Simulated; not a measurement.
# Si3Ni: one candidate structure, part 2 of 4

Where does Si3Ni go from the start given, Na3As type (P6_3/mmc, No. 194)?

DFT PBE, scalar-relativistic, plane waves, PAW. Earlier steps stand in the parts before.

## 3. Rough relaxation on the coarse mesh (candidate A)


input.yaml reads:

```yaml
crystal:
  lattice:
    - [4.3657449347, 0.0, 0.0]
    - [-2.1828724674, 3.7808460199, 0.0]
    - [0.0, 0.0, 7.6270642005]
  atoms:
    - { symbol: Si, position: [0.0, 0.0, 0.25] }
    - { symbol: Si, position: [0.0, 0.0, 0.75] }
    - { symbol: Si, position: [0.3333333333, 0.6666666667, 0.5833] }
    - { symbol: Si, position: [0.6666666667, 0.3333333333, 0.0833] }
    - { symbol: Si, position: [0.3333333333, 0.6666666667, 0.9167] }
    - { symbol: Si, position: [0.6666666667, 0.3333333333, 0.4167] }
    - { symbol: Ni, position: [0.3333333333, 0.6666666667, 0.25] }
    - { symbol: Ni, position: [0.6666666667, 0.3333333333, 0.75] }
basis:
  ecutwfc: 420
kpoints:
  mp_grid: { grid: [6, 6, 2] }
hamiltonian:
  xc: pbe
scf:
  occupations: { method: gaussian, width: 0.1 }
  lower_state_search: "off"
output:
  forces: true
  stress: true
  eigenvalues: true
relax:
  adjacent_minimum: "off"
  f_tol: 0.04
  max_steps: 70
  cell: { stress_tol: 0.4 }
```

Launch:

```console
> dft run input.yaml --threads 1 --pin off --max-ram 2560MiB --backend cpu --events-out ev --progress --plain --runs-dir out
```

The program printed:

```text
Warning: RAYON_NUM_THREADS=1 ignored (pool sized by the plan → 1); use --threads N
Engine: dft, x86_64-unknown-linux-gnu
Pseudopotentials: kind: paw
Pseudopotential: Si, paw, valence charge 4, recommended cutoff 420 eV (normal), Si.paw
Pseudopotential: Ni, paw, valence charge 18, recommended cutoff 420 eV (normal), Ni.paw
Functional definition: PBE
  parameter kappa = 0.804
  parameter beta = 0.06672455060314922
  exchange = pbe_x(kappa = kappa, mu = beta*pi^2/3)
  correlation = pbe_c(beta = beta)
Crystal: 8 atoms, lattice volume = 125.894 Å³
Basis set: ecut = 420 eV, 2467 PW (Γ), exchange–correlation on 60×60×108 points (8 copies of the dense FFT grid, shifted against one another)
Bands: 38, of which v1, the nominal top of the filled ones, is band 30 counted from 1 (29 counted from 0)
Symmetry: 24 space group operations
Space group: P63/mmc (ITA 194), of the structure as read, at distance tolerance 5.0e-5 Å
k-points: 14 of 72
Non-local potential: Si, projectors of the file, l = 0: 2, l = 1: 2, l = 2: 2
Non-local potential: Ni, projectors of the file, l = 0: 3, l = 1: 2, l = 2: 3, l = 3: 1
PAW form: soft (Blöchl's): semilocal exchange-correlation on the pseudo side does not see the compensation charge
PAW one-centre angular grid: Si, 110 points (default); XC on 64 Gauss nodes
PAW one-centre angular grid: Ni, 590 points (default); XC on 64 Gauss nodes
Initial density: superposition of atomic densities (neutral atoms: chi_scale 0, normalization atom), corrected by the library's trained network
Initial wavefunctions: pseudopotential atomic-orbital guess
Functional: x = pbe(κ = 0.804, μ = 0.2195149727645171), c = pbe(β = 0.06672455060314922)
SCF iter   1: F=—  HF=-15491.915711 eV  |F-HF|=—  |Δ(HF+E_count)|=         —  Δρ=2.81e-3  dr2=5.57e-3  ethr=1.77e-3  ⟨swp⟩=6.2  Hψ=2256  notcnv=0
preconditioner: auto → Kerker (q_TF=auto, 2.411 Å⁻¹)  [metal: Δε(μ)=0.018 eV  Ē_g=6.140 eV  σ=0.100 eV  W_gap=0.10  n_scr=34 (ndim 8)  ℏωp=22.0 eV  f_vac=0.000  D(μ)=8.76/eV (n_scr^D=98)]
SCF iter   2: F=—  HF=-15491.916687 eV  |F-HF|=—  |Δ(HF+E_count)|=   9.76e-4  Δρ=2.59e-3  dr2=5.79e-3  ethr=9.29e-6  ⟨swp⟩=2.1  Hψ=1021  notcnv=0
SCF iter   3: F=—  HF=-15491.916538 eV  |F-HF|=—  |Δ(HF+E_count)|=   1.49e-4  Δρ=1.21e-3  dr2=1.38e-3  ethr=9.29e-6  ⟨swp⟩=1.0  Hψ=499  notcnv=0
SCF iter   4: F=—  HF=-15491.916544 eV  |F-HF|=—  |Δ(HF+E_count)|=   5.16e-6  Δρ=3.45e-4  dr2=1.08e-4  ethr=2.30e-6  ⟨swp⟩=2.0  Hψ=767  notcnv=0
SCF iter   5: F=—  HF=-15491.916545 eV  |F-HF|=—  |Δ(HF+E_count)|=   1.23e-6  Δρ=2.69e-4  dr2=6.87e-5  ethr=1.80e-7  ⟨swp⟩=1.0  Hψ=499  notcnv=0
SCF iter   6: F=—  HF=-15491.916477 eV  |F-HF|=—  |Δ(HF+E_count)|=   6.76e-5  Δρ=9.96e-5  dr2=9.16e-6  ethr=1.14e-7  ⟨swp⟩=1.0  Hψ=499  notcnv=0
SCF iter   7: F=—  HF=-15491.916477 eV  |F-HF|=—  |Δ(HF+E_count)|=   6.50e-7  Δρ=4.66e-5  dr2=2.16e-6  ethr=1.53e-8  ⟨swp⟩=1.0  Hψ=499  notcnv=0
SCF iter   8: F=—  HF=-15491.916476 eV  |F-HF|=—  |Δ(HF+E_count)|=   1.57e-7  Δρ=1.26e-5  dr2=1.49e-7  ethr=3.60e-9  ⟨swp⟩=2.0  Hψ=584  notcnv=0
SCF iter   9: F=-15491.916476 eV  HF=-15491.916476 eV  |F-HF|=2.09e-8  |Δ(HF+E_count)|=   7.88e-9  Δρ=4.59e-6  dr2=2.22e-8  ethr=1.67e-10  ⟨swp⟩=7.4  Hψ=1863  notcnv=0
SCF 1 converged in 9 iterations: F = -15491.916476 eV  dr2 = 2.22e-8
relax step   1: F+E_penalty+E_count = -15491.91647639 eV  Δ(F+E_penalty+E_count) = +0.000e0 eV  max|allowed force component| = 4.313e-1 eV/Å  Δτ_max = 0.0000 Å  P = -9.712 GPa  Ω = 125.894 Å³  (9 SCF iters, dr2 threshold 1.00e-7 eV, accepted)
Crystal: 8 atoms, lattice volume = 114.141 Å³
Basis set: ecut = 420 eV, 2251 PW (Γ), exchange–correlation on 60×60×108 points (8 copies of the dense FFT grid, shifted against one another)
Initial density: handed on by an earlier stage of this run
Initial wavefunctions: those handed on with the density
iter 1 solved again at ethr=8.19e-5 eV; its pass at ethr=3.10e-3 eV (dr2=4.92e-2 eV) is discarded
SCF iter   1: F=—  HF=-15492.452208 eV  |F-HF|=—  |Δ(HF+E_count)|=         —  Δρ=4.95e-3  dr2=4.67e-2  ethr=8.19e-5  ⟨swp⟩=1.1  Hψ=2691  notcnv=0
preconditioner: auto → Kerker (q_TF=auto, 2.451 Å⁻¹)  [metal: Δε(μ)=0.022 eV  Ē_g=6.641 eV  σ=0.100 eV  W_gap=0.12  n_scr=34 (ndim 8)  ℏωp=23.1 eV  f_vac=0.000  D(μ)=7.43/eV (n_scr^D=80)]
SCF iter   2: F=—  HF=-15492.444496 eV  |F-HF|=—  |Δ(HF+E_count)|=   7.71e-3  Δρ=2.93e-3  dr2=1.82e-2  ethr=7.78e-5  ⟨swp⟩=1.0  Hψ=532  notcnv=0
SCF iter   3: F=—  HF=-15492.439524 eV  |F-HF|=—  |Δ(HF+E_count)|=   4.97e-3  Δρ=4.59e-4  dr2=2.80e-4  ethr=3.03e-5  ⟨swp⟩=2.5  Hψ=835  notcnv=0
SCF iter   4: F=—  HF=-15492.439424 eV  |F-HF|=—  |Δ(HF+E_count)|=   9.98e-5  Δρ=2.49e-4  dr2=5.56e-5  ethr=4.67e-7  ⟨swp⟩=2.1  Hψ=831  notcnv=0
SCF iter   5: F=—  HF=-15492.439419 eV  |F-HF|=—  |Δ(HF+E_count)|=   4.67e-6  Δρ=5.24e-5  dr2=2.70e-6  ethr=9.27e-8  ⟨swp⟩=2.1  Hψ=651  notcnv=0
SCF iter   6: F=-15492.439419 eV  HF=-15492.439419 eV  |F-HF|=1.51e-7  |Δ(HF+E_count)|=   2.19e-7  Δρ=1.69e-5  dr2=4.15e-7  ethr=1.33e-9  ⟨swp⟩=6.1  Hψ=2359  notcnv=0
SCF 2 converged in 6 iterations: F = -15492.439419 eV  dr2 = 4.15e-7
relax step   2: F+E_penalty+E_count = -15492.43941862 eV  Δ(F+E_penalty+E_count) = -5.229e-1 eV  max|allowed force component| = 3.417e-1 eV/Å  Δτ_max = 0.0309 Å  P = -2.234 GPa  Ω = 114.141 Å³  energy of the carried Pulay correction = +2.109e-3 eV  (6 SCF iters, dr2 threshold 8.00e-7 eV, accepted)
Crystal: 8 atoms, lattice volume = 110.486 Å³
Basis set: ecut = 420 eV, 2119 PW (Γ), exchange–correlation on 60×60×108 points (8 copies of the dense FFT grid, shifted against one another)
iter 1 solved again at ethr=1.80e-5 eV; its pass at ethr=3.10e-3 eV (dr2=1.08e-2 eV) is discarded
SCF iter   1: F=—  HF=-15492.478229 eV  |F-HF|=—  |Δ(HF+E_count)|=         —  Δρ=2.39e-3  dr2=1.07e-2  ethr=1.80e-5  ⟨swp⟩=1.1  Hψ=2828  notcnv=0
preconditioner: auto → Kerker (q_TF=auto, 2.464 Å⁻¹)  [metal: Δε(μ)=0.052 eV  Ē_g=6.807 eV  σ=0.100 eV  W_gap=0.29  n_scr=34 (ndim 8)  ℏωp=23.4 eV  f_vac=0.000  D(μ)=6.95/eV (n_scr^D=66)]
SCF iter   2: F=—  HF=-15492.476281 eV  |F-HF|=—  |Δ(HF+E_count)|=   1.95e-3  Δρ=1.50e-3  dr2=4.35e-3  ethr=1.79e-5  ⟨swp⟩=1.0  Hψ=532  notcnv=0
SCF iter   3: F=—  HF=-15492.475050 eV  |F-HF|=—  |Δ(HF+E_count)|=   1.23e-3  Δρ=2.02e-4  dr2=4.47e-5  ethr=7.24e-6  ⟨swp⟩=2.1  Hψ=788  notcnv=0
SCF iter   4: F=—  HF=-15492.474988 eV  |F-HF|=—  |Δ(HF+E_count)|=   6.16e-5  Δρ=1.04e-4  dr2=8.94e-6  ethr=7.46e-8  ⟨swp⟩=2.1  Hψ=922  notcnv=0
iter 5 did not close the SCF: its close was put off for the readings that it lacked (scf_convergence_deferred on its scf_iter line)
SCF iter   5: F=-15492.474987 eV  HF=-15492.474987 eV  |F-HF|=4.23e-7  |Δ(HF+E_count)|=   7.02e-7  Δρ=2.67e-5  dr2=7.42e-7  ethr=1.49e-8  ⟨swp⟩=2.3  Hψ=772  notcnv=0
SCF iter   6: F=-15492.474987 eV  HF=-15492.474987 eV  |F-HF|=3.90e-8  |Δ(HF+E_count)|=   2.23e-7  Δρ=7.41e-6  dr2=7.66e-8  ethr=1.24e-9  ⟨swp⟩=3.1  Hψ=2009  notcnv=0
SCF 3 converged in 6 iterations: F = -15492.474987 eV  dr2 = 7.66e-8
relax step   3: F+E_penalty+E_count = -15492.47498710 eV  Δ(F+E_penalty+E_count) = -3.557e-2 eV  max|allowed force component| = 1.806e-2 eV/Å  Δτ_max = 0.0325 Å  P = +1.407 GPa  Ω = 110.486 Å³  energy of the carried Pulay correction = +2.807e-3 eV  (6 SCF iters, dr2 threshold 8.00e-7 eV, accepted)
Crystal: 8 atoms, lattice volume = 111.796 Å³
Basis set: ecut = 420 eV, 2143 PW (Γ), exchange–correlation on 60×60×108 points (8 copies of the dense FFT grid, shifted against one another)
iter 1 solved again at ethr=7.78e-7 eV; its pass at ethr=3.10e-3 eV (dr2=4.67e-4 eV) is discarded
SCF iter   1: F=—  HF=-15492.480995 eV  |F-HF|=—  |Δ(HF+E_count)|=         —  Δρ=7.54e-4  dr2=4.71e-4  ethr=7.78e-7  ⟨swp⟩=2.2  Hψ=2780  notcnv=0
preconditioner: auto → Kerker (q_TF=auto, 2.459 Å⁻¹)  [metal: Δε(μ)=0.049 eV  Ē_g=6.732 eV  σ=0.100 eV  W_gap=0.27  n_scr=34 (ndim 8)  ℏωp=23.3 eV  f_vac=0.000  D(μ)=7.04/eV (n_scr^D=66)]
SCF iter   2: F=—  HF=-15492.480811 eV  |F-HF|=—  |Δ(HF+E_count)|=   1.84e-4  Δρ=3.03e-4  dr2=1.35e-4  ethr=7.78e-7  ⟨swp⟩=1.0  Hψ=532  notcnv=0
SCF iter   3: F=—  HF=-15492.480759 eV  |F-HF|=—  |Δ(HF+E_count)|=   5.20e-5  Δρ=1.13e-4  dr2=1.67e-5  ethr=2.25e-7  ⟨swp⟩=2.1  Hψ=820  notcnv=0
SCF iter   4: F=—  HF=-15492.480753 eV  |F-HF|=—  |Δ(HF+E_count)|=   6.00e-6  Δρ=5.93e-5  dr2=3.48e-6  ethr=2.78e-8  ⟨swp⟩=2.0  Hψ=839  notcnv=0
iter 5 did not close the SCF: its close was put off for the readings that it lacked (scf_convergence_deferred on its scf_iter line)
SCF iter   5: F=-15492.480753 eV  HF=-15492.480753 eV  |F-HF|=1.26e-8  |Δ(HF+E_count)|=   2.77e-7  Δρ=4.06e-6  dr2=2.01e-8  ethr=5.80e-9  ⟨swp⟩=1.4  Hψ=552  notcnv=0
SCF iter   6: F=-15492.480753 eV  HF=-15492.480753 eV  |F-HF|=3.74e-9  |Δ(HF+E_count)|=  5.09e-11  Δρ=2.81e-6  dr2=6.88e-9  ethr=3.35e-11  ⟨swp⟩=2.0  Hψ=1783  notcnv=0
SCF 4 converged in 6 iterations: F = -15492.480753 eV  dr2 = 6.88e-9
relax step   4: F+E_penalty+E_count = -15492.48075288 eV  Δ(F+E_penalty+E_count) = -5.766e-3 eV  max|allowed force component| = 2.193e-2 eV/Å  Δτ_max = 0.0008 Å  P = +0.025 GPa  Ω = 111.796 Å³  energy of the carried Pulay correction = +2.555e-3 eV  (6 SCF iters, dr2 threshold 8.00e-7 eV, accepted)
Basis set: ecut = 420 eV, 2143 PW (Γ), exchange–correlation on 60×60×100 points (8 copies of the dense FFT grid, shifted against one another)
Initial wavefunctions: pseudopotential atomic-orbital guess (no wavefunctions were taken with the density)
iter 1 solved again at ethr=5.70e-6 eV; its pass at ethr=3.10e-3 eV (dr2=3.42e-3 eV) is discarded
SCF iter   1: F=—  HF=-15492.478291 eV  |F-HF|=—  |Δ(HF+E_count)|=         —  Δρ=1.13e-4  dr2=3.51e-6  ethr=5.70e-6  ⟨swp⟩=2.1  Hψ=3343  notcnv=0
eigensolver tolerance schedule: the retry pair's looser diagonalisation over-reported the residual by 973.59 of it (diagonalisation noise at an unbounded share of the residual, at the tolerance the schedule requests for it); recorded, not acted on — ethr = c·dr2/N_el stays at c = 1.0e-1
preconditioner: auto → Kerker (q_TF=auto, 2.459 Å⁻¹)  [metal: Δε(μ)=0.049 eV  Ē_g=6.733 eV  σ=0.100 eV  W_gap=0.27  n_scr=34 (ndim 8)  ℏωp=23.3 eV  f_vac=0.000  D(μ)=7.04/eV (n_scr^D=66)]
SCF iter   2: F=—  HF=-15492.478230 eV  |F-HF|=—  |Δ(HF+E_count)|=   6.11e-5  Δρ=1.55e-4  dr2=1.67e-5  ethr=5.85e-9  ⟨swp⟩=2.3  Hψ=965  notcnv=0
SCF iter   3: F=—  HF=-15492.478228 eV  |F-HF|=—  |Δ(HF+E_count)|=   2.00e-6  Δρ=1.99e-5  dr2=1.43e-7  ethr=5.85e-9  ⟨swp⟩=2.5  Hψ=875  notcnv=0
SCF iter   4: F=—  HF=-15492.478228 eV  |F-HF|=—  |Δ(HF+E_count)|=   2.46e-8  Δρ=6.77e-6  dr2=2.98e-8  ethr=2.38e-10  ⟨swp⟩=2.0  Hψ=927  notcnv=0
SCF iter   5: F=—  HF=-15492.478228 eV  |F-HF|=—  |Δ(HF+E_count)|=   2.82e-8  Δρ=4.16e-6  dr2=1.47e-8  ethr=4.96e-11  ⟨swp⟩=2.1  Hψ=950  notcnv=0
SCF iter   6: F=-15492.478228 eV  HF=-15492.478228 eV  |F-HF|=1.67e-10  |Δ(HF+E_count)|=  5.20e-10  Δρ=5.75e-7  dr2=3.03e-10  ethr=8.53e-12  ⟨swp⟩=3.3  Hψ=1788  notcnv=0
SCF 5 converged in 6 iterations: F = -15492.478228 eV  dr2 = 3.03e-10
relax step   5: F+E_penalty+E_count = -15492.47822825 eV  Δ(F+E_penalty+E_count) = +2.525e-3 eV  max|allowed force component| = 2.191e-2 eV/Å  Δτ_max = 0.0000 Å  P = +0.025 GPa  Ω = 111.796 Å³  stress off target by 9.07e-2 GPa  SCF on the basis re-selected at this cell (its energy is not comparable with the rows above)  (6 SCF iters)
basis re-selected at this cell: Δ(F+E_penalty+E_count) = +2.525e-3 eV, ΔP = -0.000 GPa vs the last step (what re-selecting the basis moved, of the pressure what is left beyond the Pulay correction that the steps carried, after the strain that the cell walked since its last selection, with what the two solves' SCF thresholds leave and, on support functions, any second-order correction that the steps lacked; it is no measure of the basis error at this ecutwfc). The dense FFT grid was sized anew with the basis: this SCF ran on 30×30×50 points, the steps before it on 30×30×54, so part of this shift can come from that change (see relax.cell in the input reference). This SCF's stress stands 9.07e-2 GPa from its target on what of the cell is left free (relax.cell.stress_tol is 4.00e-1 GPa) and its largest allowed force component is 2.19e-2 eV/Å (relax.f_tol is 4.00e-2 eV/Å): within both
SCF converged after 6 iterations
Free energy (F): -15492.478228 eV
Harris-Foulkes:  -15492.478228 eV  (|F-HF|=1.67e-10)
Internal energy: -15492.443027 eV  (E = F + TS)
E sigma→0 (E₀):  -15492.460628 eV
Entropy (-TS):   -0.035201 eV (-4.400 meV/atom)
Fermi energy:    11.972318 eV
--- Per-component energies (eV) ---
  E_band       = -669.954548
  E_kinetic    = 812.321349
  E_local      = -10340.714552  (includes V_loc(G=0)·N_el)
  E_nonlocal   = 1428.717947
  E_hartree    = 4502.919250
  E_xc         = -505.529165
  E_vxc        = -505.405488  (∫ρ·V_xc dr)
  E_paw        = -6337.084092  (= ΣΔE_a)
  E_vpaw       = -1070.711088  (= ΣTr[D̂ρ^β])
  E_aug_tail   = 0.001007  (compensation charges beyond the density's cutoff)
  E_ewald      = -5053.074769
  E_smearing   = -0.035201  (= −TS)
  E_closure    = -0.000000  (closes the sum)
  Σ components = -15492.478228   (vs F -15492.478228, Δ=0.00e0)
--- Forces (eV/Å), atoms counted from 1 ---
  atom   1  Si    -0.00000000    -0.00000000    -0.00000000
  atom   2  Si     0.00000000     0.00000000     0.00000000
  atom   3  Si     0.00000000     0.00000000    -0.02190526
  atom   4  Si    -0.00000000    -0.00000000    -0.02190526
  atom   5  Si    -0.00000000     0.00000000     0.02190526
  atom   6  Si    -0.00000000    -0.00000000     0.02190526
  atom   7  Ni     0.00000000     0.00000000     0.00000000
  atom   8  Ni    -0.00000000    -0.00000000    -0.00000000
  max |Σ_I F_I| component: 2.08e-17 eV/Å
--- Stress (GPa, compression-positive) ---
       -0.007707       0.000000      -0.000000
        0.000000      -0.007707      -0.000000
       -0.000000      -0.000000       0.090677
  P = ⅓ Tr σ = 0.0251 GPa (0.251 kbar)
--- Band table (eV; the first three rows and the last of 14) ---
  k-point 0: bands = ["-91.8637", "-91.8637", "-52.2783", "-52.2783", "-52.2783", "-52.2783", "-52.2722", "-52.2721", "-1.7224", "0.6086", "1.1125", "6.1877", "7.3489", "7.3489", "7.4359", "7.4359", "8.0266", "8.4106", "8.4106", "8.6250", "9.2555", "9.2555", "9.6715", "9.6715", "9.7239", "9.8768", "11.3280", "11.6764", "11.6925", "11.6925", "12.2376", "12.2376", "12.7961", "12.7961", "12.9258", "12.9258", "13.1131", "13.2556"]
  k-point 1: bands = ["-91.8637", "-91.8637", "-52.2783", "-52.2783", "-52.2783", "-52.2783", "-52.2722", "-52.2722", "-1.0689", "-1.0689", "3.7981", "3.7981", "7.3711", "7.3711", "7.3711", "7.3711", "8.6479", "8.6479", "8.7893", "8.7893", "8.7893", "8.7893", "9.3356", "9.3356", "10.4513", "10.4513", "10.4513", "10.4513", "12.0964", "12.0964", "12.0964", "12.0964", "12.4055", "12.4055", "13.3726", "13.3726", "14.6339", "14.6339"]
  k-point 2: bands = ["-91.8637", "-91.8637", "-52.2784", "-52.2784", "-52.2783", "-52.2783", "-52.2722", "-52.2721", "-1.4191", "0.8952", "1.3882", "5.3881", "6.1865", "6.8367", "6.9835", "7.3178", "7.7726", "7.9444", "8.1570", "8.9892", "9.2864", "9.3135", "9.4040", "9.4121", "10.1735", "10.3503", "10.5120", "10.7416", "11.1915", "11.4308", "11.9189", "11.9316", "12.6238", "13.0953", "13.6345", "13.9686", "14.2027", "14.9079"]
  k-point 13: bands = ["-91.8637", "-91.8637", "-52.2785", "-52.2785", "-52.2784", "-52.2784", "-52.2722", "-52.2722", "1.7348", "1.7348", "2.7903", "2.7903", "2.9635", "2.9635", "7.2468", "7.2468", "7.3150", "7.3150", "7.3520", "7.3520", "8.8969", "8.8969", "9.2083", "9.2083", "9.3881", "9.3881", "10.8415", "10.8415", "10.9433", "10.9433", "13.8367", "13.8367", "14.3103", "14.3103", "14.5710", "14.5710", "16.8247", "16.8247"]
--- Relaxed structure (4 steps of the walk, 4 accepted, 1 SCFs on fresh bases) ---
  F+E_penalty+E_count = -15492.47822825 eV   max|allowed force component| = 2.191e-2 eV/Å   (the final SCF, on the basis selected at the relaxed cell)
  cell:  # Å, volume = 111.7957 Å³
    - [4.18018851683593, 2.7640620818963685e-11, 0.0]
    - [-2.090094258441902, 3.62014944817409, 0.0]
    - [0.0, 0.0, 7.3875862357019315]
  atoms:
    - { symbol: Si, position: [-1.1168317937759714e-33, 6.558412562667678e-34, 0.25] }
    - { symbol: Si, position: [1.7219351503165077e-33, -4.30860113347849e-34, 0.7499999999999999] }
    - { symbol: Si, position: [0.33333333333333326, 0.6666666666666665, 0.5748910474039433] }
    - { symbol: Si, position: [0.6666666666666665, 0.33333333333333326, 0.07489104740394323] }
    - { symbol: Si, position: [0.33333333333333326, 0.6666666666666665, 0.9251089525960566] }
    - { symbol: Si, position: [0.6666666666666665, 0.33333333333333326, 0.42510895259605674] }
    - { symbol: Ni, position: [0.33333333333333326, 0.6666666666666665, 0.25] }
    - { symbol: Ni, position: [0.6666666666666665, 0.33333333333333326, 0.7499999999999999] }
```

It took 11 s on 1 thread of Intel Xeon 6975P-C (Granite Rapids), shared host; peak memory 0.45 GiB.

Step by step:

```
step  E - E(step 1) (eV/cell)  largest force component (eV/Å)  pressure (GPa)  volume (Å³)
   1                   0.0000                          0.4313           -9.71       125.89
   2                  -0.5229                          0.3417           -2.23       114.14
   3                  -0.5585                          0.0181            1.41       110.49
   4                  -0.5643                          0.0219            0.03       111.80
   5                  -0.5618                          0.0219            0.03       111.80
```

Step 1 is the start. Step 5 repeats the geometry before it on a plane-wave basis chosen anew for that cell, so its energy need not be comparable with the rows above.

|  | before | after | change |
| --- | --- | --- | --- |
| a (Å) | 4.366 | 4.180 | -4.3 % |
| b (Å) | 4.366 | 4.180 | -4.3 % |
| c (Å) | 7.627 | 7.388 | -3.1 % |
| volume (Å³/atom) | 15.74 | 13.97 | -11.2 % |
| shortest distance (Å) | 2.521 | 2.400 | -4.8 % |
| space group (0.01 Å) | P6_3/mmc | P6_3/mmc | same |

The run keeps the 24 symmetry operations of the start, so it could not have lowered the symmetry.

[end of part 2 of 4]
